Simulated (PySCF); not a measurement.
# C₃H₇BO: runs on many settings, part 2 of 2

PySCF 2.14.0. Atoms count from 0. The steps go on from the part before.

**5. Nuclear shieldings: PBE0/pcSseg-1 in acetonitrile**

The job: settings as JSON, then the geometry in Å.

```
{"job": {"kind": "nmr", "xc": "PBE0", "basis": "pcSseg-1", "solvent": "acetonitrile", "pop": false, "scf": {"conv": 1e-06}}, "charge": 0, "multiplicity": 1}
B      1.776819     0.891641     0.598862
O      0.907810     0.624267    -0.357988
C      0.377460    -0.648277    -0.629712
C     -1.109576    -0.708892    -0.423615
C     -1.850364     0.292470     0.009467
H      2.101631     2.014085     0.686920
H      2.209216     0.056028     1.315649
H      0.859315    -1.413428    -0.001523
H      0.600494    -0.884333    -1.680234
H     -1.543907    -1.669821    -0.664577
H     -2.914275     0.197119     0.141097
H     -1.413425     1.248455     0.244405
```

With the program's defaults for keys left out, this is: GIAO PBE0/pcSseg-1 NMR shielding, non-relativistic, IEF-PCM acetonitrile.

The log of the run:

```text
final grid: 93648 points
cycle   1  E = -218.2502193017  dE =  5.049e-01  |g| = 5.591e-01  |ddm| = 2.879e+00
cycle   2  E = -218.1813369018  dE =  6.888e-02  |g| = 8.379e-01  |ddm| = 1.007e+00
cycle   3  E = -218.3099358893  dE = -1.286e-01  |g| = 8.954e-02  |ddm| = 6.576e-01
cycle   4  E = -218.3114794757  dE = -1.544e-03  |g| = 2.572e-02  |ddm| = 7.204e-02
cycle   5  E = -218.3116353859  dE = -1.559e-04  |g| = 5.782e-03  |ddm| = 2.187e-02
cycle   6  E = -218.3116425032  dE = -7.117e-06  |g| = 2.420e-03  |ddm| = 6.119e-03
cycle   7  E = -218.3116439236  dE = -1.420e-06  |g| = 5.192e-04  |ddm| = 1.955e-03
cycle   8  E = -218.3116439887  dE = -6.516e-08  |g| = 8.404e-05  |ddm| = 4.249e-04
converged SCF energy = -218.3116439887

GIAO shielding tensors (ppm)
atom      isotropic    diamagn.    paramagn.     s11        s22        s33       span
  0 B       55.389     195.603    -140.213     24.561     42.736     98.871     74.310
  1 O      115.769     396.648    -280.879   -108.059     99.423    355.942    464.001
  2 C      106.789     243.967    -137.178     79.545     91.168    149.653     70.108
  3 C       39.908     257.846    -217.937    -80.966     49.374    151.317    232.283
  4 C       69.443     255.026    -185.583    -45.477     72.936    180.871    226.348
  5 H       26.745      30.864      -4.119     26.104     26.353     27.778      1.674
  6 H       26.593      31.083      -4.490     25.269     26.699     27.810      2.541
  7 H       26.697      29.806      -3.109     23.436     26.750     29.904      6.468
  8 H       26.253      28.050      -1.798     22.520     25.768     30.470      7.950
  9 H       25.173      30.211      -5.038     24.124     24.355     27.040      2.916
 10 H       26.013      28.884      -2.871     23.509     25.379     29.151      5.641
 11 H       25.982      31.967      -5.985     23.204     24.700     30.041      6.838
```

Wall time 6.7 s (1 thread of Arm Neoverse V2, shared host); peak memory 0.63 GiB.

This run: δ C3 148.0, C4 118.4, C2 81.1, B0 45.4, H9 6.52, H11 5.71 ppm.

**6. NMR shieldings: WP04/STO-3G**

The job, as its differences from that of step 5:

```diff
@@ -1,2 +1,2 @@
-{"job": {"kind": "nmr", "xc": "PBE0", "basis": "pcSseg-1", "solvent": "acetonitrile", "pop": false, "scf": {"conv": 1e-06}}, "charge": 0, "multiplicity": 1}
+{"job": {"kind": "nmr", "xc": "WP04", "basis": "STO-3G", "pop": false, "scf": {"guess": "huckel"}}, "charge": 0, "multiplicity": 1}
 B      1.776819     0.891641     0.598862
```

With the program's defaults for keys left out, this is: GIAO WP04/STO-3G NMR shielding, non-relativistic, gas phase.

The log of the run:

```text
final grid: 93648 points
cycle   1  E = -214.8427745319  dE =  5.647e-01  |g| = 3.647e+00  |ddm| = 9.328e+00
cycle   2  E = -207.8615486605  dE =  6.981e+00  |g| = 3.335e+00  |ddm| = 1.048e+01
cycle   3  E = -205.0551886088  dE =  2.806e+00  |g| = 3.694e+00  |ddm| = 1.563e+01
cycle   4  E = -220.9760318682  dE = -1.592e+01  |g| = 6.205e-01  |ddm| = 1.256e+01
cycle   5  E = -221.1094733324  dE = -1.334e-01  |g| = 9.632e-02  |ddm| = 9.674e-01
cycle   6  E = -221.1095878543  dE = -1.145e-04  |g| = 1.041e-01  |ddm| = 2.560e-01
cycle   7  E = -221.1130092899  dE = -3.421e-03  |g| = 1.717e-02  |ddm| = 1.462e-01
cycle   8  E = -221.1131014957  dE = -9.221e-05  |g| = 4.668e-03  |ddm| = 2.445e-02
cycle   9  E = -221.1131074304  dE = -5.935e-06  |g| = 1.785e-03  |ddm| = 5.916e-03
cycle  10  E = -221.1131084045  dE = -9.742e-07  |g| = 9.545e-04  |ddm| = 2.096e-03
cycle  11  E = -221.1131087872  dE = -3.826e-07  |g| = 1.272e-04  |ddm| = 1.848e-03
cycle  12  E = -221.1131087934  dE = -6.184e-09  |g| = 3.089e-05  |ddm| = 2.402e-04
cycle  13  E = -221.1131087936  dE = -2.870e-10  |g| = 5.520e-06  |ddm| = 4.474e-05
converged SCF energy = -221.1131087936

GIAO shielding tensors (ppm)
atom      isotropic    diamagn.    paramagn.     s11        s22        s33       span
  0 B       91.740     199.251    -107.511     70.217     75.024    129.978     59.762
  1 O      229.615     380.137    -150.522     19.810    241.299    427.736    407.925
  2 C      164.517     246.827     -82.310    141.005    151.938    200.608     59.602
  3 C      124.018     252.361    -128.344     41.689    128.584    201.780    160.092
  4 C      130.824     253.752    -122.928     46.222    131.154    215.096    168.874
  5 H       28.305      31.914      -3.609     27.700     28.248     28.966      1.266
  6 H       28.835      32.993      -4.158     26.743     29.224     30.536      3.793
  7 H       29.306      31.621      -2.315     25.687     28.008     34.224      8.538
  8 H       28.907      29.647      -0.740     24.768     27.358     34.595      9.826
  9 H       27.326      30.462      -3.136     25.190     27.989     28.799      3.610
 10 H       27.589      29.929      -2.340     25.203     26.469     31.095      5.893
 11 H       27.695      32.436      -4.740     25.032     25.623     32.431      7.400
```

Wall time 2.2 s (1 thread of Arm Neoverse V2, shared host); peak memory 0.31 GiB.

This run: σ C3 124.0, C4 130.8, C2 164.5, B0 91.7, H9 27.33, H10 27.59 ppm.

**7. Run by run: NMR shifts**

Shifts (ppm) of some atoms, chosen among heavy atoms and hydrogens apart, means over like atoms, with basis size and wall time:

| run | C3 | C4 | C2 | H9 | H5 | H7 | O1 | functions | time |
| --- | --- | --- | --- | --- | --- | --- | --- | --- | --- |
| PBE0/pcSseg-1 | 143.9 | 119.8 | 79.9 | 6.19 | 5.12 | 5.00 | 221.1 | 120 | 7.8 s |
| PBE0/pcSseg-1 in acetonitrile | 148.0 | 118.4 | 81.1 | 6.52 | 5.02 | 5.22 | 228.4 | 120 | 6.7 s |
| WP04/STO-3G | 103.8 | 97.0 | 63.3 | 5.63 | 4.39 | 3.85 | 105.8 | 32 | 2.2 s |

**8. Results**

The summary covers parts 1 to 2.

```
                                                              quantity                                            value
                                ¹³C shifts against TMS (PBE0/pcSseg-1)                           143.9, 119.8, 79.9 ppm
¹H shifts against TMS (PBE0/pcSseg-1, means over atoms taken as alike)                 6.19, 5.83, 5.64, 5.12, 5.00 ppm
                           ¹¹B shifts against BF3·OEt2 (PBE0/pcSseg-1)                                         45.4 ppm
                                ¹⁷O shifts against H2O (PBE0/pcSseg-1)                                        221.1 ppm
                                       lowest singlet (PBE0/def2-SVPD)                      6.30 eV (197 nm), f = 0.003
                              brightest single state of those computed                      state 4, 7.59 eV, f = 0.279
                                                        lowest triplet                                          4.51 eV
                         largest coupling of the table (BP86/pcSseg-1)                         ¹J(C,H) C4–H10, 156.6 Hz
                                              range of the shift of O1                               105.8 to 228.4 ppm
                                         property runs in this session  5, of which 0 failed and 1 gave unsound results
```

In words: Single values in the summary come from the first run of each kind that ended normally (PBE0/pcSseg-1; PBE0/def2-SVPD; BP86/pcSseg-1), which need not be the best level. C3 (alkene CH) lies farthest downfield among carbon, at 143.9 ppm; an sp2 carbon of a C=C bond. H9 (hydrogen on an alkene CH) lies farthest downfield among hydrogen, at 6.19 ppm; attached to an sp2 carbon and in the plane of the double bond. At PBE0/pcSseg-1: Shielding is most anisotropic at O1 (span 462 ppm, paramagnetic term -281 ppm). The first singlet state (HOMO−1→LUMO 0.72, HOMO→LUMO 0.27) lies at 6.30 eV and is weak; of the 6 states computed, the strongest absorption comes from state 4 at 7.59 eV. The lowest triplet lies 1.80 eV below the lowest singlet (triplets in Tamm-Dancoff, singlets in full TDDFT). In the run at BP86/pcSseg-1, the largest coupling of the table is C4–H10, 156.6 Hz, of which the Fermi-contact term gives 155.3 Hz. Couplings across rotatable bonds belong to this one conformer; where others are populated, the observed values are averages. Among the atoms with a shift in every run: Across the 3 runs the shift of O1 moves most, between 105.8 (WP04/STO-3G) and 228.4 ppm (PBE0/pcSseg-1 in acetonitrile). A minimal basis is unusable for shieldings, so that end is no result. Couplings from bases without tight functions are rough.
